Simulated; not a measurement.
# MgWCl4O: a trial structure relaxed

Aim: relax MgWCl4O from this start, LiSiBO4 type (I-4, No. 82), and see where it ends.

Computed with an electronic-structure code (DFT PBE, scalar-relativistic, plane waves, PAW, unless a step's input says otherwise).

1 further run of the same task is left out (set aside as unsound or not needed).

## 1. The system as given

Symmetry: I-4, No. 82, tetragonal system. The conventional cell has a = 6.232 Å, b = 6.232 Å, c = 9.646 Å, α = 90.00°, β = 90.00°, γ = 90.00°. Around Mg (site symmetry -4) lie 4 Cl at 2.30 Å. Around W (site symmetry -4) lie 4 Cl at 2.87 Å. Cl (site symmetry 1) has 1 Mg at 2.30 Å and 1 W at 2.87 Å as nearest neighbours. O (site symmetry -4) has 4 Cl at 2.97 Å as nearest neighbours.

Coordinates:

```
CELL_PARAMETERS angstrom
-3.11585 3.11585 4.82291
3.11585 -3.11585 4.82291
3.11585 3.11585 -4.82291
ATOMIC_POSITIONS crystal
Mg 0.00000 0.00000 0.00000
W 0.50000 0.50000 0.00000
Cl 0.28300 0.39840 0.42440
Cl 0.60160 0.02600 0.88460
Cl 0.97400 0.85860 0.57560
Cl 0.14140 0.71700 0.11540
O 0.75000 0.25000 0.50000
```

## 2. A first look at the start

The input, input.yaml:

```yaml
crystal:
  lattice:
    - [-3.1158525227, 3.1158525227, 4.8229116596]
    - [3.1158525227, -3.1158525227, 4.8229116596]
    - [3.1158525227, 3.1158525227, -4.8229116596]
  atoms:
    - { symbol: Mg, position: [0.0, 0.0, 0.0] }
    - { symbol: W, position: [0.5, 0.5, 0.0] }
    - { symbol: Cl, position: [0.283, 0.3984, 0.4244] }
    - { symbol: Cl, position: [0.6016, 0.026, 0.8846] }
    - { symbol: Cl, position: [0.974, 0.8586, 0.5756] }
    - { symbol: Cl, position: [0.1414, 0.717, 0.1154] }
    - { symbol: O, position: [0.75, 0.25, 0.5] }
basis:
  ecutwfc: 420
kpoints:
  mp_grid: { grid: [4, 4, 4] }
hamiltonian:
  xc: pbe
scf:
  occupations: { method: gaussian, width: 0.1 }
  lower_state_search: "off"
output:
  forces: true
  stress: true
  eigenvalues: true
```

The run is started by

```
$ dft run input.yaml --threads 1 --pin off --max-ram 2560MiB --backend cpu --events-out ev --progress --plain --runs-dir out
```

What it wrote (excerpt; [...] marks lines left out):

```text
[...]
SCF converged after 13 iterations
Free energy (F): -17187.953814 eV
[...]
E sigma→0 (E₀):  -17187.901109 eV
Entropy (-TS):   -0.105410 eV (-15.059 meV/atom)
Fermi energy:    3.069450 eV
[...]
--- Forces (eV/Å), atoms counted from 1 ---
  atom   1  Mg    -0.00000000     0.00000000     0.00000000
  atom   2  W      0.00000000    -0.00000000     0.00000000
  atom   3  Cl     1.32194504     1.73279015    -0.60622317
  atom   4  Cl     1.73279015    -1.32194504     0.60622317
  atom   5  Cl    -1.32194504    -1.73279015    -0.60622317
  atom   6  Cl    -1.73279015     1.32194504     0.60622317
  atom   7  O     -0.00000000     0.00000000     0.00000000
[...]
--- Stress (GPa, compression-positive) ---
       -7.107058      -0.000001       0.000000
        0.000001      -7.107058      -0.000000
        0.000000      -0.000000      -2.660657
  P = ⅓ Tr σ = -5.6249 GPa (-56.249 kbar)
--- Band table (eV; the first three rows and the last of 14) ---
[...]
```

Wall time 9.6 s (1 thread of Intel Xeon Platinum 8259CL at 2.50GHz (Skylake/Cascade Lake), shared host); peak memory 0.49 GiB.

The probe gives pressure -5.6 GPa, largest force 2.26 eV/Å, gap on this mesh none (metal). With stress or forces this large, a rough relaxation on a coarse mesh goes ahead of the careful one.

## 3. Rough relaxation on the coarse mesh

Changes to input.yaml since step 2:

```diff
@@ -7,3 +7,3 @@
     - { symbol: Mg, position: [0.0, 0.0, 0.0] }
-    - { symbol: W, position: [0.5, 0.5, 0.0] }
+    - { symbol: W, position: [0.5, 0.5, 0.0], spin: 3.25 }
     - { symbol: Cl, position: [0.283, 0.3984, 0.4244] }
@@ -12,3 +12,3 @@
     - { symbol: Cl, position: [0.1414, 0.717, 0.1154] }
-    - { symbol: O, position: [0.75, 0.25, 0.5] }
+    - { symbol: O, position: [0.75, 0.25, 0.5], spin: 1.88 }
 basis:
@@ -26 +26,9 @@
   eigenvalues: true
+  populations: true
+magnetization:
+  spin_polarized: true
+relax:
+  adjacent_minimum: "off"
+  f_tol: 0.04
+  max_steps: 70
+  cell: { stress_tol: 0.4 }
```

The run is started by

```
$ dft run input.yaml --threads 1 --pin off --max-ram 2560MiB --backend cpu --events-out ev --progress --plain --runs-dir out
```

What it wrote:

```text
Warning: RAYON_NUM_THREADS=1 ignored (pool sized by the plan → 1); use --threads N
Engine: dft, x86_64-unknown-linux-gnu
Pseudopotentials: kind: paw
Pseudopotential: Mg, paw, valence charge 10, recommended cutoff 420 eV (normal), Mg.paw
Pseudopotential: W, paw, valence charge 14, recommended cutoff 420 eV (normal), W.paw
Pseudopotential: Cl, paw, valence charge 7, recommended cutoff 420 eV (normal), Cl.paw
Pseudopotential: O, paw, valence charge 6, recommended cutoff 420 eV (normal), O.paw
Functional definition: PBE
  parameter kappa = 0.804
  parameter beta = 0.06672455060314922
  exchange = pbe_x(kappa = kappa, mu = beta*pi^2/3)
  correlation = pbe_c(beta = beta)
Crystal: 7 atoms, lattice volume = 187.294 Å³
Basis set: ecut = 420 eV, 3665 PW (Γ), exchange–correlation on 90×90×90 points (8 copies of the dense FFT grid, shifted against one another)
Bands: 39, of which v1, the nominal top of the filled ones, is band 29 counted from 1 (28 counted from 0)
Symmetry: 4 space group operations
Space group: I-4 (ITA 82), of the structure as read, at distance tolerance 5.7e-5 Å
Magnetic group: BNS 82.39 (UNI 699), of the structure as read, at distance tolerance 5.7e-5 Å
k-points: 14 of 64 (time reversal used)
Non-local potential: Mg, projectors of the file, l = 0: 3, l = 1: 2, l = 2: 1
Non-local potential: W, projectors of the file, l = 0: 3, l = 1: 2, l = 2: 2, l = 3: 1
Non-local potential: Cl, projectors of the file, l = 0: 2, l = 1: 2, l = 2: 2
Non-local potential: O, projectors of the file, l = 0: 2, l = 1: 2, l = 2: 1
PAW form: soft (Blöchl's): semilocal exchange-correlation on the pseudo side does not see the compensation charge
PAW one-centre angular grid: Mg, 110 points (default); XC on 64 Gauss nodes
PAW one-centre angular grid: W, 590 points (default); XC on 64 Gauss nodes
PAW one-centre angular grid: Cl, 110 points (default); XC on 64 Gauss nodes
PAW one-centre angular grid: O, 110 points (default); XC on 64 Gauss nodes
Starting moments: Σ|m| = 5.13 μB on 2 of 7 sites
Initial wavefunctions: pseudopotential atomic-orbital guess
Functional: x = pbe(κ = 0.804, μ = 0.2195149727645171), c = pbe(β = 0.06672455060314922)
SCF iter   1: F=—  HF=-17192.345685 eV  |F-HF|=—  |Δ(HF+E_count)|=         —  Δρ=6.17e-2 (↑3.61e-2 ↓6.17e-2)  dr2=2.10e1  dr2_m=1.56e0  M=7.987 μB ∫|m|=7.987 μB  β_m=1.00  ethr=3.10e-3  ⟨swp⟩=7.4  Hψ=4838  notcnv=0  defer=3
preconditioner: auto → Kerker (q_TF=auto, 2.244 Å⁻¹)  [metal: Δε(μ)=0.108 eV  Ē_g=9.606 eV  σ=0.100 eV  W_gap=0.50  n_scr=34 (ndim 8)  ℏωp=17.6 eV  f_vac=0.012  D(μ)=0.73/eV (n_scr^D=0)]
spin=Collinear: Kerker preconditioning applied to the charge; magnetization (m = ρ↑ − ρ↓) channel mixes plain (no charge-response kernel on spin).
SCF iter   2: F=—  HF=-17190.416294 eV  |F-HF|=—  |Δ(HF+E_count)|=    1.93e0  Δρ=2.85e-2 (↑2.85e-2 ↓2.83e-2)  dr2=3.31e0  dr2_m=8.41e-1  M=5.859 μB ∫|m|=6.006 μB  β_m=0.30  ethr=3.10e-3  ⟨swp⟩=3.0  Hψ=2288  notcnv=0  defer=88
preconditioner: auto → Resta (q_TF=auto, 2.244 Å⁻¹)  ε∞=4.2  [insulator: Δε(μ)=0.098 eV  Ē_g=9.650 eV  σ=0.100 eV  W_gap=0.51  n_scr=34 (ndim 8)  ℏωp=17.4 eV  f_vac=0.008  D(μ)=10.51/eV (n_scr^D=104)  ε∞_Penn≈4.2]
spin=Collinear: Resta preconditioning applied to the charge; magnetization (m = ρ↑ − ρ↓) channel mixes plain (no charge-response kernel on spin).
SCF iter   3: F=—  HF=-17190.243276 eV  |F-HF|=—  |Δ(HF+E_count)|=   1.73e-1  Δρ=2.88e-2 (↑1.98e-2 ↓2.88e-2)  dr2=1.69e0  dr2_m=6.08e-1  M=5.893 μB ∫|m|=6.071 μB  β_m=0.30  ethr=3.10e-3  ⟨swp⟩=2.2  Hψ=1297  notcnv=0  defer=91
SCF iter   4: F=—  HF=-17190.093882 eV  |F-HF|=—  |Δ(HF+E_count)|=   1.49e-1  Δρ=1.36e-2 (↑1.36e-2 ↓1.34e-2)  dr2=2.11e-1  dr2_m=2.82e-1  M=6.000 μB ∫|m|=6.205 μB  β_m=1.00  ethr=2.91e-3  ⟨swp⟩=3.1  Hψ=2086  notcnv=0  defer=95
SCF iter   5: F=—  HF=-17190.310583 eV  |F-HF|=—  |Δ(HF+E_count)|=   2.17e-1  Δρ=9.69e-3 (↑4.90e-3 ↓9.69e-3)  dr2=3.51e-1  dr2_m=5.21e-2  M=5.540 μB ∫|m|=5.767 μB  β_m=0.30  ethr=3.63e-4  ⟨swp⟩=2.1  Hψ=1943  notcnv=0  defer=94
SCF iter   6: F=—  HF=-17190.337353 eV  |F-HF|=—  |Δ(HF+E_count)|=   2.68e-2  Δρ=6.08e-3 (↑3.99e-3 ↓6.08e-3)  dr2=1.70e-1  dr2_m=1.46e-2  M=5.999 μB ∫|m|=6.198 μB  β_m=1.00  ethr=3.63e-4  ⟨swp⟩=2.0  Hψ=1747  notcnv=0  defer=94
SCF iter   7: F=—  HF=-17190.338843 eV  |F-HF|=—  |Δ(HF+E_count)|=   1.49e-3  Δρ=2.94e-3 (↑2.94e-3 ↓2.92e-3)  dr2=9.82e-2  dr2_m=6.86e-4  M=5.999 μB ∫|m|=6.196 μB  β_m=0.30  ethr=2.94e-4  ⟨swp⟩=2.0  Hψ=1330  notcnv=0  defer=94
SCF iter   8: F=—  HF=-17190.332343 eV  |F-HF|=—  |Δ(HF+E_count)|=   6.50e-3  Δρ=1.32e-3 (↑1.32e-3 ↓7.73e-4)  dr2=1.06e-2  dr2_m=9.42e-4  M=5.950 μB ∫|m|=6.143 μB  β_m=0.30  ethr=1.69e-4  ⟨swp⟩=2.0  Hψ=1392  notcnv=0  defer=94
Mixer restart at iter 8: flushing history
spin-set hold released at iteration 8 (site moments contracting): the magnetisation degrees of freedom join the quasi-Newton model from the next iteration; the mixer history was flushed
SCF iter   9: F=—  HF=-17190.336715 eV  |F-HF|=—  |Δ(HF+E_count)|=   4.37e-3  Δρ=2.11e-3 (↑1.25e-3 ↓2.11e-3)  dr2=6.64e-3  dr2_m=3.55e-3  M=5.869 μB ∫|m|=6.065 μB  β_m=0.37  ethr=1.83e-5  ⟨swp⟩=1.6  Hψ=1061  notcnv=0  defer=94
SCF iter  10: F=—  HF=-17190.339627 eV  |F-HF|=—  |Δ(HF+E_count)|=   2.91e-3  Δρ=7.96e-4 (↑7.96e-4 ↓4.08e-4)  dr2=4.28e-3  dr2_m=2.28e-4  M=5.933 μB ∫|m|=6.125 μB  β_m=0.23  ethr=1.14e-5  ⟨swp⟩=2.0  Hψ=1334  notcnv=0  defer=94
SCF iter  11: F=—  HF=-17190.341495 eV  |F-HF|=—  |Δ(HF+E_count)|=   1.87e-3  Δρ=4.53e-4 (↑4.11e-4 ↓4.53e-4)  dr2=2.75e-4  dr2_m=2.53e-4  M=5.899 μB ∫|m|=6.092 μB  β_m=0.56  ethr=7.38e-6  ⟨swp⟩=1.5  Hψ=1052  notcnv=0  defer=94
SCF iter  12: F=—  HF=-17190.342264 eV  |F-HF|=—  |Δ(HF+E_count)|=   7.69e-4  Δρ=1.17e-4 (↑9.65e-5 ↓1.17e-4)  dr2=6.64e-5  dr2_m=1.24e-5  M=5.894 μB ∫|m|=6.085 μB  β_m=0.64  ethr=4.73e-7  ⟨swp⟩=2.0  Hψ=1613  notcnv=0  defer=94
SCF iter  13: F=—  HF=-17190.342400 eV  |F-HF|=—  |Δ(HF+E_count)|=   1.36e-4  Δρ=4.59e-5 (↑2.82e-5 ↓4.59e-5)  dr2=8.86e-6  dr2_m=1.30e-6  M=5.898 μB ∫|m|=6.089 μB  β_m=0.80  ethr=1.14e-7  ⟨swp⟩=2.0  Hψ=1523  notcnv=0  defer=94
SCF iter  14: F=—  HF=-17190.342403 eV  |F-HF|=—  |Δ(HF+E_count)|=   3.30e-6  Δρ=3.45e-5 (↑1.64e-5 ↓3.45e-5)  dr2=4.98e-6  dr2_m=5.40e-7  M=5.898 μB ∫|m|=6.089 μB  β_m=0.90  ethr=1.53e-8  ⟨swp⟩=1.6  Hψ=1186  notcnv=0  defer=94
iter 15 did not close the SCF: its close was put off until two iterations running show no level that it waits for move by more than its bar (scf_convergence_deferred on its scf_iter line)
SCF iter  15: F=-17190.342404 eV  HF=-17190.342404 eV  |F-HF|=1.59e-8  |Δ(HF+E_count)|=   5.08e-7  Δρ=1.92e-6 (↑1.70e-6 ↓1.92e-6)  dr2=1.98e-8  dr2_m=2.08e-9  M=5.897 μB ∫|m|=6.087 μB  β_m=0.91  ethr=1.72e-10  ⟨swp⟩=11.2  Hψ=5656  notcnv=0
iter 16 did not close the SCF: its close was put off until two iterations running show no level that it waits for move by more than its bar (scf_convergence_deferred on its scf_iter line)
SCF iter  16: F=-17190.342404 eV  HF=-17190.342404 eV  |F-HF|=1.30e-8  |Δ(HF+E_count)|=   2.35e-8  Δρ=1.78e-6 (↑1.05e-6 ↓1.78e-6)  dr2=1.80e-8  dr2_m=1.35e-9  M=5.897 μB ∫|m|=6.087 μB  β_m=0.96  ethr=3.41e-11  ⟨swp⟩=1.7  Hψ=2807  notcnv=0
SCF iter  17: F=-17190.342404 eV  HF=-17190.342404 eV  |F-HF|=1.20e-10  |Δ(HF+E_count)|=  5.60e-10  Δρ=9.31e-8 (↑9.31e-8 ↓8.69e-8)  dr2=9.73e-11  dr2_m=1.95e-12  M=5.897 μB ∫|m|=6.088 μB  ethr=3.10e-11  ⟨swp⟩=1.4  Hψ=2297  notcnv=0
SCF 1 converged in 17 iterations: F = -17190.342404 eV  dr2 = 9.73e-11
relax step   1: F+E_penalty+E_count = -17190.34240380 eV  Δ(F+E_penalty+E_count) = +0.000e0 eV  max|allowed force component| = 1.315e0 eV/Å  Δτ_max = 0.0000 Å  P = -2.631 GPa  Ω = 187.294 Å³  (17 SCF iters, dr2 threshold 1.00e-7 eV, accepted)
[... from here on, the SCF cycles and remarks between the steps are left out ...]
relax step   2: F+E_penalty+E_count = -17191.63658411 eV  Δ(F+E_penalty+E_count) = -1.294e0 eV  max|allowed force component| = 9.553e-1 eV/Å  Δτ_max = 0.1949 Å  P = -1.983 GPa  Ω = 179.077 Å³  energy of the carried Pulay correction = +4.159e-3 eV  (13 SCF iters, dr2 threshold 7.00e-7 eV, accepted)
relax step   3: F+E_penalty+E_count = -17192.34657546 eV  Δ(F+E_penalty+E_count) = -7.100e-1 eV  max|allowed force component| = 2.048e-1 eV/Å  Δτ_max = 0.1949 Å  P = +0.563 GPa  Ω = 172.601 Å³  energy of the carried Pulay correction = +7.571e-3 eV  (13 SCF iters, dr2 threshold 7.00e-7 eV, accepted)
relax step   4: F+E_penalty+E_count = -17192.42929056 eV  Δ(F+E_penalty+E_count) = -8.272e-2 eV  max|allowed force component| = 2.480e-1 eV/Å  Δτ_max = 0.1357 Å  P = +1.002 GPa  Ω = 182.217 Å³  energy of the carried Pulay correction = +2.548e-3 eV  (11 SCF iters, dr2 threshold 7.00e-7 eV, accepted)
relax step   5: F+E_penalty+E_count = -17192.46900600 eV  Δ(F+E_penalty+E_count) = -3.972e-2 eV  max|allowed force component| = 4.156e-2 eV/Å  Δτ_max = 0.0860 Å  P = -0.116 GPa  Ω = 191.908 Å³  energy of the carried Pulay correction = -2.257e-3 eV  (9 SCF iters, dr2 threshold 7.00e-7 eV, accepted)
relax step   6: F+E_penalty+E_count = -17192.47164474 eV  Δ(F+E_penalty+E_count) = -2.639e-3 eV  max|allowed force component| = 1.449e-2 eV/Å  Δτ_max = 0.0384 Å  P = +0.029 GPa  Ω = 193.659 Å³  energy of the carried Pulay correction = -3.099e-3 eV  (10 SCF iters, dr2 threshold 1.08e-7 eV, accepted)
relax step   7: F+E_penalty+E_count = -17192.47779593 eV  Δ(F+E_penalty+E_count) = -6.151e-3 eV  max|allowed force component| = 1.413e-2 eV/Å  Δτ_max = 0.0000 Å  P = +0.072 GPa  Ω = 193.659 Å³  stress off target by 1.85e-1 GPa  SCF on the basis re-selected at this cell (its energy is not comparable with the rows above)  (9 SCF iters)
basis re-selected at this cell: Δ(F+E_penalty+E_count) = -6.151e-3 eV, ΔP = +0.044 GPa vs the last step (what re-selecting the basis moved, of the pressure what is left beyond the Pulay correction that the steps carried, after the strain that the cell walked since its last selection, with what the two solves' SCF thresholds leave and, on support functions, any second-order correction that the steps lacked; it is no measure of the basis error at this ecutwfc). This SCF's stress stands 1.85e-1 GPa from its target on what of the cell is left free (relax.cell.stress_tol is 4.00e-1 GPa) and its largest allowed force component is 1.41e-2 eV/Å (relax.f_tol is 4.00e-2 eV/Å): within both
SCF converged after 9 iterations
Magnetization: 5.0373 μB (31.5187 up, 26.4813 down)
Absolute magnetization: 5.1618 μB (∫|ρ↑−ρ↓|, with the PAW one-centre terms)
Spin contamination: 0.0293 ħ² per cell (⟨S²⟩ above its minimum at these occupations)
Per-site moments (μB) at R_I (Å): [(0.034440835131747935, 0.9940291053962468), (1.8751093358155757, 0.9855327121095377), (0.05017728222743112, 0.9855327121095377), (0.05017728222743159, 0.9855327121095381), (0.050177282227431404, 0.9855327121095377), (0.0501772822274313, 0.985532712109538), (1.4782664315356169, 1.312090273370875)]
Free energy (F): -17192.477796 eV
Harris-Foulkes:  -17192.477796 eV  (|F-HF|=2.41e-9)
Internal energy: -17192.413648 eV  (E = F + TS)
E sigma→0 (E₀):  -17192.445722 eV
Entropy (-TS):   -0.064148 eV (-9.164 meV/atom)
Fermi energy:    3.665194 eV
--- Per-component energies (eV) ---
  E_band       = -867.799779
  E_kinetic    = 1336.950967
  E_local      = -5108.550644  (includes V_loc(G=0)·N_el)
  E_nonlocal   = 263.152988
  E_hartree    = 1834.038920
  E_xc         = -791.417081
  E_vxc        = -849.080333  (∫ρ·V_xc dr)
  E_paw        = -11651.338701  (= ΣΔE_a)
  E_vpaw       = -178.352478  (= ΣTr[D̂ρ^β])
  E_aug_tail   = 0.002548  (compensation charges beyond the density's cutoff)
  E_ewald      = -3075.252645
  E_smearing   = -0.064148  (= −TS)
  E_closure    = -0.000000  (closes the sum)
  Σ components = -17192.477796   (vs F -17192.477796, Δ=0.00e0)
--- Forces (eV/Å), atoms counted from 1 ---
  atom   1  Mg    -0.00000000    -0.00000000     0.00000000
  atom   2  W      0.00000000     0.00000000     0.00000000
  atom   3  Cl     0.00059494     0.01413423    -0.00381067
  atom   4  Cl     0.01413423    -0.00059494     0.00381067
  atom   5  Cl    -0.00059494    -0.01413423    -0.00381067
  atom   6  Cl    -0.01413423     0.00059494     0.00381067
  atom   7  O      0.00000000     0.00000000     0.00000000
  max |Σ_I F_I| component: 2.08e-17 eV/Å
--- Stress (GPa, compression-positive) ---
        0.015791      -0.000001      -0.000000
        0.000001       0.015791       0.000000
       -0.000000       0.000000       0.185261
  P = ⅓ Tr σ = 0.0723 GPa (0.723 kbar)
--- Band table (eV; the first three rows and the last of 28) ---
  k-point 0 ↑: bands = ["-73.4379", "-71.2504", "-40.2559", "-40.1640", "-40.1640", "-35.7635", "-35.7635", "-35.6540", "-13.5566", "-12.9101", "-12.4284", "-12.3626", "-12.3626", "-3.1474", "-2.2067", "-1.9946", "-1.9946", "-1.8360", "-1.3299", "-0.5860", "-0.5860", "-0.4356", "-0.0664", "0.0083", "0.0083", "1.1663", "1.1663", "2.3862", "2.6406", "3.2555", "3.7279", "3.7279", "4.8900", "5.3876", "8.1356", "8.9498", "9.1969", "9.4996", "9.4996"]
[... 3 lines left out ...]
--- Relaxed structure (6 steps of the walk, 6 accepted, 1 SCFs on fresh bases) ---
  F+E_penalty+E_count = -17192.47779593 eV   max|allowed force component| = 1.413e-2 eV/Å   (the final SCF, on the basis selected at the relaxed cell)
  cell:  # Å, volume = 193.6591 Å³
    - [-3.103728325059097, 3.103728325059097, 5.02586117190133]
    - [3.103728325059097, -3.103728325059097, 5.02586117190133]
    - [3.103728325059097, 3.103728325059097, -5.02586117190133]
  atoms:
    - { symbol: Mg, position: [5.370664433561952e-19, 6.961353579597103e-19, 1.5407439555097887e-33] }
    - { symbol: W, position: [0.5000000000000001, 0.5000000000000001, 1.925929944387236e-33] }
    - { symbol: Cl, position: [0.2763605508315288, 0.39113221479658455, 0.502565242219614] }
    - { symbol: Cl, position: [0.6088677852034154, 0.11143302742302938, 0.8852283360349442] }
    - { symbol: Cl, position: [0.8885669725769707, 0.7737953086119149, 0.49743475778038615] }
    - { symbol: Cl, position: [0.22620469138808516, 0.7236394491684712, 0.11477166396505581] }
    - { symbol: O, position: [0.7500000000000002, 0.25, 0.5000000000000001] }
--- Löwdin populations: 7 sites ---
  site symbol       q [e]    m [muB]
     0     Mg      8.4723     0.0426
     1      W     13.1334     3.1266
     2     Cl      7.4079     0.0593
     3     Cl      7.4079     0.0593
     4     Cl      7.4079     0.0593
     5     Cl      7.4079     0.0593
     6      O      6.4287     1.5284
  spilling = 0.005760 (of n_electrons = 58.000000)
```

Run time: 2.5 min. Hardware: 1 thread of Intel Xeon Platinum 8259CL at 2.50GHz (Skylake/Cascade Lake), shared host; peak memory 0.58 GiB.

The steps of the relaxation:

```
step  energy from step 1 (eV/cell)  largest force component (eV/Å)  pressure (GPa)  volume (Å³)
   1                        0.0000                          1.3152           -2.63       187.29
   2                       -1.2942                          0.9553           -1.98       179.08
   3                       -2.0042                          0.2048            0.56       172.60
   4                       -2.0869                          0.2480            1.00       182.22
   5                       -2.1266                          0.0416           -0.12       191.91
   6                       -2.1292                          0.0145            0.03       193.66
   7                       -2.1354                          0.0141            0.07       193.66
```

Step 1 is the start. Step 7 repeats the geometry before it on a plane-wave basis chosen anew for that cell, so its energy need not be comparable with the rows above.

Lengths and angles in the start's conventional setting:

|  | before | after | change |
| --- | --- | --- | --- |
| a (Å) | 6.232 | 6.207 | -0.4 % |
| b (Å) | 6.232 | 6.207 | -0.4 % |
| c (Å) | 9.646 | 10.052 | +4.2 % |
| volume (Å³/atom) | 26.76 | 27.67 | +3.4 % |
| shortest distance (Å) | 2.300 | 2.389 | +3.9 % |
| space group (0.01 Å) | I-4 | I-4 | same |

Forces and stress were held to the start's 4 operations: a distortion of lower symmetry was not tested.

By site:

| atom | moment in the atom's sphere (μB) | Löwdin electrons |
| --- | --- | --- |
| Mg1 | 0.03 | 8.47 |
| W2 | 1.88 | 13.13 |
| Cl3 | 0.05 | 7.41 |
| Cl4 | 0.05 | 7.41 |
| Cl5 | 0.05 | 7.41 |
| Cl6 | 0.05 | 7.41 |
| O7 | 1.48 | 6.43 |

The Löwdin counts miss 0.33 of the 58 electrons, which the atomic orbitals do not span, so they are no charges.

[end of part 1 of 4]
